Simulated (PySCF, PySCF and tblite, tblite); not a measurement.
# C₆H₁₃N: a scan of pyramidal angle, part 3 of 4

PySCF and tblite. Atoms count from 0. The steps go on from the part before.

## 14. Couplings, coordinate held at -42.3: B3LYP/pcJ-1+6-31G*

What the job is given:

```
{"job": {"kind": "j", "xc": "B3LYP", "basis": {"default": "6-31G*", "H": "pcJ-1", "N": "pcJ-1"}, "nuclei": ["H", "N"], "every": 2, "pop": false}, "charge": 0, "multiplicity": 1}
C      2.502874    -0.422081     0.395996
N      1.395052     0.294259    -0.234104
C      0.366206     0.722322     0.747349
C     -0.748519     0.134406    -0.124334
C     -1.788660    -0.714536     0.588221
C     -1.399923     1.175482    -1.022330
C      0.386258    -0.623329    -0.821828
H      3.448178    -0.009136     0.033855
H      2.487247    -0.314715     1.481713
H      2.489393    -1.485843     0.152629
H      0.452954     0.224714     1.717839
H      0.352794     1.804193     0.899007
H     -2.412230    -1.233925    -0.137012
H     -1.315315    -1.457005     1.227756
H     -2.428334    -0.087971     1.206789
H     -0.633547     1.765866    -1.517352
H     -2.014037     0.692303    -1.779647
H     -2.030785     1.840578    -0.435702
H      0.387951    -0.609420    -1.914198
H      0.480454    -1.657223    -0.475643
```

What it wrote:

```text
coarse grid: 15640 points
cycle   1  E = -291.1677912813  dE =  6.711e-01  |g| = 4.828e-01  |ddm| = 3.514e+00
cycle   2  E = -291.1466023203  dE =  2.119e-02  |g| = 5.628e-01  |ddm| = 1.111e+00
cycle   3  E = -291.2321526013  dE = -8.555e-02  |g| = 6.786e-02  |ddm| = 6.431e-01
cycle   4  E = -291.2328460857  dE = -6.935e-04  |g| = 3.432e-02  |ddm| = 7.449e-02
cycle   5  E = -291.2330791437  dE = -2.331e-04  |g| = 6.992e-03  |ddm| = 2.832e-02
cycle   6  E = -291.2330876479  dE = -8.504e-06  |g| = 2.604e-03  |ddm| = 8.189e-03
final grid: 148080 points
cycle   7  E = -291.1939468836  dE = -5.525e-05  |g| = 1.014e-02  |ddm| = 3.061e-02
cycle   8  E = -291.1939278804  dE =  1.900e-05  |g| = 1.342e-02  |ddm| = 2.162e-02
cycle   9  E = -291.1939724312  dE = -4.455e-05  |g| = 1.058e-03  |ddm| = 1.303e-02
cycle  10  E = -291.1939726606  dE = -2.294e-07  |g| = 3.287e-04  |ddm| = 1.124e-03
cycle  11  E = -291.1939726830  dE = -2.238e-08  |g| = 9.640e-05  |ddm| = 3.429e-04
cycle  12  E = -291.1939726848  dE = -1.805e-09  |g| = 2.646e-05  |ddm| = 9.492e-05
cycle  13  E = -291.1939726849  dE = -1.548e-10  |g| = 2.751e-06  |ddm| = 2.192e-05
converged SCF energy = -291.1939726849

Indirect spin-spin couplings (Hz)
  i      j    bonds     total        FC       PSO       DSO        SD
  1 N    7 H    2     -6.167    -6.197    -0.002     0.019     0.013
  1 N    8 H    2      0.372     0.610    -0.259     0.055    -0.034
  1 N    9 H    2      0.383     0.620    -0.260     0.056    -0.034
  1 N   10 H    2     -0.005     0.353    -0.363     0.053    -0.049
  1 N   11 H    2     -5.568    -5.448    -0.144     0.017     0.006
  1 N   13 H    4      0.193     0.137    -0.034     0.055     0.035
  1 N   18 H    2     -5.572    -5.452    -0.143     0.018     0.006
  1 N   19 H    2      0.001     0.359    -0.363     0.053    -0.049
  7 H    8 H    2    -13.983   -13.362     1.796    -2.417         -
  7 H    9 H    2    -13.852   -13.232     1.795    -2.415         -
  7 H   10 H    4     -0.851    -0.472     0.987    -1.366         -
  7 H   11 H    4     -0.763    -0.529     0.743    -0.978         -
  7 H   12 H    6     -0.250     0.026     0.836    -1.111         -
  7 H   14 H    6     -0.257     0.020     0.839    -1.115         -
  7 H   16 H    6     -0.187     0.040     0.772    -1.000         -
  7 H   17 H    6     -0.197     0.032     0.775    -1.004         -
  7 H   18 H    4     -0.747    -0.518     0.721    -0.950         -
  7 H   19 H    4     -0.841    -0.470     0.965    -1.337         -
  8 H    9 H    2    -14.204   -13.584     1.707    -2.327         -
  8 H   10 H    4     -0.154    -0.938    -1.923     2.708         -
  8 H   11 H    4     -0.563    -0.449     0.227    -0.342         -
  8 H   17 H    6     -0.160     0.046     0.669    -0.876         -
  8 H   18 H    4     -0.732    -0.231     1.477    -1.978         -
  9 H   11 H    4     -0.733    -0.232     1.470    -1.971         -
  9 H   16 H    6     -0.170     0.038     0.673    -0.881         -
  9 H   18 H    4     -0.587    -0.463     0.253    -0.377         -
  9 H   19 H    4     -0.158    -0.953    -1.945     2.740         -
 10 H   11 H    2     -8.337    -7.897     1.438    -1.879         -
 10 H   12 H    4     -0.165     0.274     0.974    -1.413         -
 10 H   13 H    4      0.327    -0.181    -1.298     1.805         -
 10 H   14 H    4     -0.263    -0.332    -0.278     0.347         -
 10 H   15 H    4     -0.486     0.039     1.138    -1.662         -
 10 H   16 H    4      1.377     1.917     1.277    -1.818         -
 10 H   17 H    4     -0.464    -0.152     0.617    -0.929         -
 10 H   18 H    4     -1.570    -0.852     1.653    -2.372         -
 10 H   19 H    4     -0.653    -0.632    -0.103     0.082         -
 11 H   13 H    4     -0.343     0.070     0.870    -1.282         -
 11 H   14 H    4     -0.359    -0.260     0.111    -0.210         -
 11 H   15 H    4      0.191    -0.115    -0.848     1.154         -
 11 H   18 H    4      1.316     1.810     1.321    -1.814         -
 11 H   19 H    4     -1.568    -0.850     1.653    -2.371         -
 12 H   13 H    2    -13.455   -12.999     1.945    -2.401         -
 12 H   14 H    2    -14.270   -13.817     2.005    -2.458         -
 12 H   15 H    4     -0.455     0.020     1.042    -1.517         -
 12 H   16 H    4      0.216    -0.164    -0.961     1.341         -
 12 H   17 H    4     -0.428    -0.254     0.352    -0.527         -
 12 H   18 H    4     -0.359    -0.261     0.108    -0.206         -
 12 H   19 H    4     -0.265    -0.332    -0.275     0.342         -
 13 H   14 H    2    -13.489   -13.035     1.944    -2.398         -
 13 H   15 H    4      2.960     3.497     1.318    -1.855         -
 13 H   16 H    4     -0.446     0.025     1.046    -1.517         -
 13 H   17 H    4     -0.446     0.025     1.046    -1.517         -
 13 H   18 H    4     -0.339     0.072     0.866    -1.277         -
 13 H   19 H    4      0.334    -0.177    -1.309     1.821         -
 14 H   15 H    4     -0.458     0.017     1.043    -1.517         -
 14 H   16 H    4     -0.428    -0.252     0.354    -0.530         -
 14 H   17 H    4      0.217    -0.162    -0.959     1.337         -
 14 H   19 H    4     -0.157     0.281     0.972    -1.410         -
 15 H   16 H    2    -13.456   -12.986     1.902    -2.373         -
 15 H   17 H    2    -13.463   -12.993     1.902    -2.373         -
 15 H   18 H    4      0.184    -0.119    -0.839     1.141         -
 15 H   19 H    4     -0.490     0.034     1.138    -1.662         -
 16 H   17 H    2    -13.307   -12.861     1.994    -2.439         -
 16 H   19 H    4     -0.467    -0.153     0.619    -0.933         -
 17 H   18 H    4     -0.153     0.322     1.085    -1.559         -
 17 H   19 H    4      1.363     1.903     1.276    -1.816         -
 18 H   19 H    2     -8.334    -7.893     1.437    -1.878         -
```

Run time: 42 s. Hardware: 1 thread of AMD EPYC 7B13, shared host; peak memory 1.1 GiB.

In short: HOMO -6.02 eV, LUMO 1.27 eV; dipole 1.22 D.

## 15. Couplings, coordinate held at 0.2: B3LYP/pcJ-1+6-31G*

What the job is given:

```
{"job": {"kind": "j", "xc": "B3LYP", "basis": {"default": "6-31G*", "H": "pcJ-1", "N": "pcJ-1"}, "nuclei": ["H", "N"], "every": 2, "pop": false}, "charge": 0, "multiplicity": 1}
C      2.643613    -0.402258     0.378753
N      1.254989    -0.186428     0.176006
C      0.310717     0.658209     0.845903
C     -0.777967     0.120647    -0.113388
C     -1.867596    -0.689448     0.570675
C     -1.372972     1.176818    -1.031508
C      0.330637    -0.734204    -0.772318
H      3.280385     0.284383    -0.205931
H      2.884314    -0.269341     1.436029
H      2.900647    -1.425146     0.094258
H      0.158712     0.420101     1.908691
H      0.507314     1.736648     0.756021
H     -2.485540    -1.192564    -0.170806
H     -1.431409    -1.439906     1.225482
H     -2.503330    -0.037473     1.166756
H     -0.584601     1.752572    -1.510529
H     -1.977714     0.707725    -1.805454
H     -2.003459     1.859094    -0.464515
H      0.539388    -0.482396    -1.822381
H      0.191653    -1.822459    -0.698711
```

What it wrote:

```text
coarse grid: 15640 points
cycle   1  E = -291.1678365278  dE =  7.439e-01  |g| = 4.866e-01  |ddm| = 3.596e+00
cycle   2  E = -291.1361438306  dE =  3.169e-02  |g| = 6.082e-01  |ddm| = 1.176e+00
cycle   3  E = -291.2326895699  dE = -9.655e-02  |g| = 7.001e-02  |ddm| = 7.102e-01
cycle   4  E = -291.2334568305  dE = -7.673e-04  |g| = 3.355e-02  |ddm| = 7.756e-02
cycle   5  E = -291.2336835596  dE = -2.267e-04  |g| = 4.165e-03  |ddm| = 2.541e-02
cycle   6  E = -291.2336865729  dE = -3.013e-06  |g| = 1.978e-03  |ddm| = 5.605e-03
final grid: 148080 points
cycle   7  E = -291.1938819411  dE = -5.654e-05  |g| = 8.509e-03  |ddm| = 3.420e-02
cycle   8  E = -291.1938716679  dE =  1.027e-05  |g| = 1.047e-02  |ddm| = 1.841e-02
cycle   9  E = -291.1939006916  dE = -2.902e-05  |g| = 7.642e-04  |ddm| = 1.122e-02
cycle  10  E = -291.1939008134  dE = -1.218e-07  |g| = 2.629e-04  |ddm| = 8.978e-04
cycle  11  E = -291.1939008299  dE = -1.648e-08  |g| = 2.092e-05  |ddm| = 2.093e-04
cycle  12  E = -291.1939008300  dE = -8.913e-11  |g| = 8.733e-06  |ddm| = 2.649e-05
converged SCF energy = -291.1939008300

Indirect spin-spin couplings (Hz)
  i      j    bonds     total        FC       PSO       DSO        SD
  1 N    7 H    2     -0.985    -0.944    -0.111     0.041     0.029
  1 N    8 H    2      0.780     0.925    -0.143     0.016    -0.017
  1 N    9 H    2      0.777     0.922    -0.144     0.016    -0.017
  1 N   10 H    2     -0.632    -0.446    -0.223     0.029     0.009
  1 N   11 H    2     -0.408    -0.212    -0.236     0.032     0.008
  1 N   12 H    4      0.248     0.235    -0.122     0.119     0.016
  1 N   13 H    4      0.158     0.178    -0.002    -0.034     0.016
  1 N   14 H    4      0.249     0.236    -0.122     0.119     0.016
  1 N   15 H    4      0.158     0.178    -0.009    -0.030     0.019
  1 N   16 H    4      0.245     0.231    -0.123     0.119     0.017
  1 N   17 H    4      0.244     0.231    -0.124     0.120     0.017
  1 N   18 H    2     -0.407    -0.211    -0.236     0.032     0.008
  1 N   19 H    2     -0.629    -0.443    -0.224     0.029     0.009
  7 H    8 H    2    -11.047   -10.435     1.839    -2.451         -
  7 H    9 H    2    -11.106   -10.497     1.836    -2.446         -
  7 H   10 H    4      1.558     1.899     1.058    -1.398         -
  7 H   11 H    4      2.171     2.187     0.016    -0.032         -
  7 H   12 H    6     -0.267    -0.012     0.795    -1.051         -
  7 H   13 H    6     -0.218    -0.006     0.759    -0.971         -
  7 H   14 H    6     -0.267    -0.012     0.796    -1.051         -
  7 H   16 H    6     -0.207    -0.011     0.567    -0.763         -
  7 H   17 H    6     -0.208    -0.011     0.570    -0.767         -
  7 H   18 H    4      2.177     2.192     0.013    -0.028         -
  7 H   19 H    4      1.562     1.902     1.056    -1.396         -
  8 H    9 H    2    -15.901   -15.241     1.830    -2.490         -
  8 H   10 H    4      0.767     0.570    -0.577     0.773         -
  8 H   11 H    4      0.435     0.506     0.183    -0.253         -
  8 H   12 H    6     -0.176     0.068     0.743    -0.987         -
  8 H   15 H    6     -0.162    -0.006     0.591    -0.747         -
  8 H   18 H    4     -0.546    -0.121     1.404    -1.829         -
  9 H   11 H    4     -0.545    -0.120     1.404    -1.829         -
  9 H   14 H    6     -0.177     0.068     0.743    -0.988         -
  9 H   15 H    6     -0.161    -0.005     0.593    -0.749         -
  9 H   18 H    4      0.441     0.511     0.183    -0.254         -
  9 H   19 H    4      0.771     0.574    -0.578     0.775         -
 10 H   11 H    2     -4.314    -3.917     1.445    -1.842         -
 10 H   13 H    4      0.342    -0.067    -1.081     1.490         -
 10 H   15 H    4     -0.240     0.216     1.030    -1.486         -
 10 H   16 H    4      0.524     1.046     1.231    -1.753         -
 10 H   17 H    4     -0.352    -0.158     0.352    -0.546         -
 10 H   18 H    4      0.734     1.419     1.720    -2.404         -
 10 H   19 H    4     -1.392    -1.054     0.791    -1.129         -
 11 H   12 H    4      0.516     1.036     1.232    -1.752         -
 11 H   13 H    4     -0.251     0.208     1.042    -1.501         -
 11 H   14 H    4     -0.358    -0.162     0.360    -0.556         -
 11 H   15 H    4      0.360    -0.067    -1.126     1.554         -
 11 H   18 H    4     -1.269    -0.948     0.728    -1.048         -
 11 H   19 H    4      0.741     1.425     1.720    -2.404         -
 12 H   13 H    2    -13.393   -12.931     1.935    -2.397         -
 12 H   14 H    2    -13.637   -13.191     2.002    -2.448         -
 12 H   15 H    4     -0.424     0.048     1.053    -1.525         -
 12 H   16 H    4      0.247    -0.136    -0.966     1.349         -
 12 H   17 H    4     -0.424    -0.252     0.347    -0.519         -
 12 H   18 H    4     -0.356    -0.160     0.361    -0.557         -
 13 H   14 H    2    -13.439   -12.979     1.932    -2.392         -
 13 H   15 H    4      3.117     3.649     1.328    -1.859         -
 13 H   16 H    4     -0.438     0.033     1.051    -1.522         -
 13 H   17 H    4     -0.421     0.049     1.050    -1.520         -
 13 H   18 H    4     -0.258     0.202     1.044    -1.504         -
 13 H   19 H    4      0.338    -0.066    -1.070     1.474         -
 14 H   15 H    4     -0.421     0.049     1.048    -1.518         -
 14 H   16 H    4     -0.429    -0.253     0.356    -0.532         -
 14 H   17 H    4      0.248    -0.140    -0.977     1.365         -
 14 H   18 H    4      0.520     1.040     1.231    -1.751         -
 15 H   16 H    2    -13.459   -13.001     1.931    -2.389         -
 15 H   17 H    2    -13.454   -12.996     1.931    -2.389         -
 15 H   18 H    4      0.353    -0.069    -1.113     1.535         -
 15 H   19 H    4     -0.250     0.207     1.034    -1.491         -
 16 H   17 H    2    -13.600   -13.153     2.004    -2.451         -
 16 H   19 H    4     -0.347    -0.155     0.348    -0.540         -
 17 H   19 H    4      0.533     1.054     1.229    -1.751         -
 18 H   19 H    2     -4.430    -4.036     1.442    -1.836         -
```

It took 41 s on 1 thread of AMD EPYC 7B13, shared host; peak memory 1.1 GiB.

In short: HOMO -4.97 eV, LUMO 1.22 eV; dipole 0.22 D.

## 16. Couplings, coordinate held at 42.9: B3LYP/pcJ-1+6-31G*

What the job is given:

```
{"job": {"kind": "j", "xc": "B3LYP", "basis": {"default": "6-31G*", "H": "pcJ-1", "N": "pcJ-1"}, "nuclei": ["H", "N"], "every": 2, "pop": false}, "charge": 0, "multiplicity": 1}
C      2.503987    -0.295319     0.289213
N      1.143711    -0.682994     0.604992
C      0.314123     0.499196     0.946645
C     -0.744488     0.084399    -0.083311
C     -1.913421    -0.661279     0.542943
C     -1.228029     1.173647    -1.027156
C      0.336417    -0.858404    -0.628039
H      2.554445     0.535054    -0.429737
H      3.011449     0.004219     1.207150
H      3.029512    -1.153899    -0.130660
H      0.000936     0.508307     1.992359
H      0.796969     1.451488     0.707071
H     -2.520629    -1.130475    -0.228614
H     -1.543875    -1.432177     1.213810
H     -2.540888     0.024412     1.108923
H     -0.389867     1.706254    -1.472417
H     -1.824737     0.740648    -1.827877
H     -1.843354     1.891515    -0.487956
H      0.829402    -0.473699    -1.526088
H      0.041130    -1.896001    -0.796046
```

What it wrote:

```text
coarse grid: 15640 points
cycle   1  E = -291.1741091358  dE =  6.756e-01  |g| = 4.815e-01  |ddm| = 3.513e+00
cycle   2  E = -291.1527288851  dE =  2.138e-02  |g| = 5.627e-01  |ddm| = 1.105e+00
cycle   3  E = -291.2381837685  dE = -8.545e-02  |g| = 6.873e-02  |ddm| = 6.397e-01
cycle   4  E = -291.2388937258  dE = -7.100e-04  |g| = 3.451e-02  |ddm| = 7.520e-02
cycle   5  E = -291.2391295301  dE = -2.358e-04  |g| = 6.921e-03  |ddm| = 2.831e-02
cycle   6  E = -291.2391378401  dE = -8.310e-06  |g| = 2.596e-03  |ddm| = 8.057e-03
final grid: 148080 points
cycle   7  E = -291.1998712017  dE = -5.623e-05  |g| = 9.821e-03  |ddm| = 3.318e-02
cycle   8  E = -291.1998542022  dE =  1.700e-05  |g| = 1.281e-02  |ddm| = 2.138e-02
cycle   9  E = -291.1998955329  dE = -4.133e-05  |g| = 9.527e-04  |ddm| = 1.276e-02
cycle  10  E = -291.1998957148  dE = -1.819e-07  |g| = 3.298e-04  |ddm| = 1.035e-03
cycle  11  E = -291.1998957378  dE = -2.299e-08  |g| = 9.249e-05  |ddm| = 3.228e-04
cycle  12  E = -291.1998957393  dE = -1.595e-09  |g| = 2.723e-05  |ddm| = 8.846e-05
cycle  13  E = -291.1998957395  dE = -1.564e-10  |g| = 2.785e-06  |ddm| = 2.238e-05
converged SCF energy = -291.1998957395

Indirect spin-spin couplings (Hz)
  i      j    bonds     total        FC       PSO       DSO        SD
  1 N    7 H    2     -0.063     0.070    -0.207     0.070     0.004
  1 N    8 H    2     -2.351    -2.289    -0.075     0.025    -0.013
  1 N    9 H    2     -2.354    -2.293    -0.074     0.025    -0.012
  1 N   10 H    2     -5.185    -5.039    -0.162     0.017     0.000
  1 N   11 H    2      0.002     0.391    -0.393     0.051    -0.047
  1 N   15 H    4      0.177     0.123    -0.036     0.051     0.039
  1 N   18 H    2     -0.005     0.384    -0.393     0.051    -0.047
  1 N   19 H    2     -5.173    -5.028    -0.162     0.017     0.000
  7 H    8 H    2    -10.727   -10.109     1.718    -2.336         -
  7 H    9 H    2    -10.790   -10.173     1.715    -2.332         -
  7 H   10 H    4     -0.712    -0.304     1.061    -1.470         -
  7 H   11 H    4      0.220    -0.391    -1.530     2.142         -
  7 H   12 H    6     -0.194     0.058     0.760    -1.013         -
  7 H   14 H    6     -0.193     0.060     0.761    -1.014         -
  7 H   15 H    6      0.435     0.095    -0.995     1.336         -
  7 H   18 H    4      0.217    -0.401    -1.543     2.161         -
  7 H   19 H    4     -0.713    -0.305     1.057    -1.465         -
  8 H    9 H    2    -14.705   -14.044     1.845    -2.506         -
  8 H   12 H    6     -0.172     0.102     0.894    -1.168         -
  8 H   16 H    6     -0.268     0.027     0.858    -1.153         -
  8 H   18 H    4     -0.446     0.012     1.209    -1.666         -
  8 H   19 H    4     -0.749    -0.332     1.416    -1.833         -
  9 H   10 H    4     -0.750    -0.333     1.415    -1.832         -
  9 H   11 H    4     -0.452     0.006     1.210    -1.668         -
  9 H   14 H    6     -0.174     0.100     0.894    -1.168         -
  9 H   17 H    6     -0.268     0.027     0.859    -1.155         -
 10 H   11 H    2     -8.823    -8.383     1.446    -1.886         -
 10 H   13 H    4      0.212    -0.107    -0.877     1.196         -
 10 H   15 H    4     -0.346     0.073     0.885    -1.304         -
 10 H   17 H    4     -0.368    -0.261     0.129    -0.235         -
 10 H   18 H    4     -1.464    -0.750     1.670    -2.385         -
 10 H   19 H    4      0.937     1.414     1.272    -1.748         -
 11 H   12 H    4      1.293     1.830     1.273    -1.810         -
 11 H   13 H    4     -0.452     0.065     1.128    -1.645         -
 11 H   14 H    4     -0.495    -0.193     0.593    -0.894         -
 11 H   15 H    4      0.327    -0.173    -1.289     1.789         -
 11 H   17 H    4     -0.253    -0.331    -0.307     0.385         -
 11 H   18 H    4     -0.704    -0.639     0.011    -0.075         -
 11 H   19 H    4     -1.465    -0.751     1.670    -2.385         -
 12 H   13 H    2    -13.469   -13.000     1.907    -2.375         -
 12 H   14 H    2    -13.394   -12.950     1.992    -2.436         -
 12 H   15 H    4     -0.444     0.028     1.044    -1.516         -
 12 H   16 H    4      0.230    -0.152    -0.968     1.351         -
 12 H   17 H    4     -0.429    -0.255     0.351    -0.525         -
 12 H   18 H    4     -0.494    -0.192     0.593    -0.895         -
 13 H   14 H    2    -13.442   -12.972     1.908    -2.377         -
 13 H   15 H    4      2.999     3.538     1.317    -1.855         -
 13 H   16 H    4     -0.448     0.028     1.043    -1.519         -
 13 H   17 H    4     -0.443     0.032     1.042    -1.516         -
 13 H   18 H    4     -0.457     0.060     1.128    -1.646         -
 13 H   19 H    4      0.208    -0.110    -0.874     1.192         -
 14 H   15 H    4     -0.439     0.033     1.043    -1.515         -
 14 H   16 H    4     -0.427    -0.254     0.348    -0.521         -
 14 H   17 H    4      0.229    -0.157    -0.975     1.361         -
 14 H   18 H    4      1.294     1.832     1.272    -1.809         -
 15 H   16 H    2    -13.429   -12.972     1.941    -2.398         -
 15 H   17 H    2    -13.464   -13.009     1.939    -2.394         -
 15 H   18 H    4      0.320    -0.177    -1.283     1.780         -
 15 H   19 H    4     -0.350     0.070     0.886    -1.306         -
 16 H   17 H    2    -14.231   -13.778     2.000    -2.453         -
 16 H   18 H    4     -0.256    -0.333    -0.305     0.382         -
 16 H   19 H    4     -0.370    -0.261     0.133    -0.241         -
 18 H   19 H    2     -8.789    -8.348     1.447    -1.889         -
```

Run time: 42 s. Hardware: 1 thread of AMD EPYC 7B13, shared host; peak memory 1.1 GiB.

This run: HOMO -6.09 eV, LUMO 1.25 eV; dipole 1.15 D.

(Continued in part 4 of 4.)
